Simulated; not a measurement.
# H on a Pt(111) slab cut from the Fm-3m phase: an adsorbate moved over the surface

Program: an electronic-structure code. Level of theory: DFT PBEsol, scalar-relativistic, plane waves, PAW. These are calculated values, not measurements.

## (1) Starting point

Symmetry: Fm-3m, No. 225, cubic system. The conventional cell has a = 3.916 Å, b = 3.916 Å, c = 3.916 Å, α = 90.00°, β = 90.00°, γ = 90.00°. Around Pt (site symmetry m-3m) lie 12 Pt at 2.77 Å.

Coordinates:

```
Pt
1.0
     0.00000    1.95790    1.95790
     1.95790    0.00000    1.95790
     1.95790    1.95790    0.00000
Pt
1
Direct
  0.00000 0.00000 0.00000
```

The structure comes from the Crystallography Open Database.

## (6) Plan of the scan

Atoms count from 1 in the order of the input.

H is moved over the surface cell; relaxed at each place: the height of the adsorbate's atoms; substrate rigid; the origin of the map has the adsorbate above Pt3.

First coordinate, position of H4 along the first surface vector, from above Pt3: 6 values from 0.000 to 0.833, periodic. Second coordinate, position of H4 along the second surface vector, from above Pt3: 6 values from 0.000 to 0.833, periodic.

Relaxed at each point: the height of the adsorbate's atoms; substrate rigid. Points are written as (first, second).

The two vectors of the plane (Å): (2.771, 0.000, 0.000); (-1.385, 2.399, 0.000).

(The set-up runs are not shown.)

## (7) The run at (0/6, 0/6) of the map's two axes

Contents of input.yaml:

```yaml
crystal:
  lattice:
    - [2.7704873139, 0.0, 0.0]
    - [-1.3852436569, 2.3993123947, 0.0]
    - [0.0, 0.0, 20.0517698534]
  atoms:
    - { symbol: Pt, position: [0.6666666667, 0.3333333333, 0.1994836381] }
    - { symbol: Pt, position: [0.3333333333, 0.6666666667, 0.3129860846] }
    - { symbol: Pt, position: [0.0, 0.0, 0.4264845406] }
    - { symbol: H, position: [0.0, 0.0, 0.5102676686] }
basis:
  ecutwfc: 420
kpoints:
  mp_grid: { grid: [12, 12, 1] }
hamiltonian:
  xc: pbesol
scf:
  occupations: { method: gaussian, width: 0.1 }
output:
  forces: true
  eigenvalues: true
relax:
  adjacent_minimum: "off"
  f_tol: 0.025
  max_steps: 16
  constraints: [{ sites: [0, 1, 2] }, { sites: [3], fix: xy }]
efield:
  axis: 3
  dipole_correction: true
  ramp_width: 0.04
```

Started as:

```
$ dft run input.yaml --threads 1 --pin off --max-ram 3072MiB --backend cpu --events-out ev --progress --plain --runs-dir out
```

What time and memory should one allow on 1 thread of Arm Neoverse V2, shared host?

About 27 s, with a peak of 0.36 GiB.
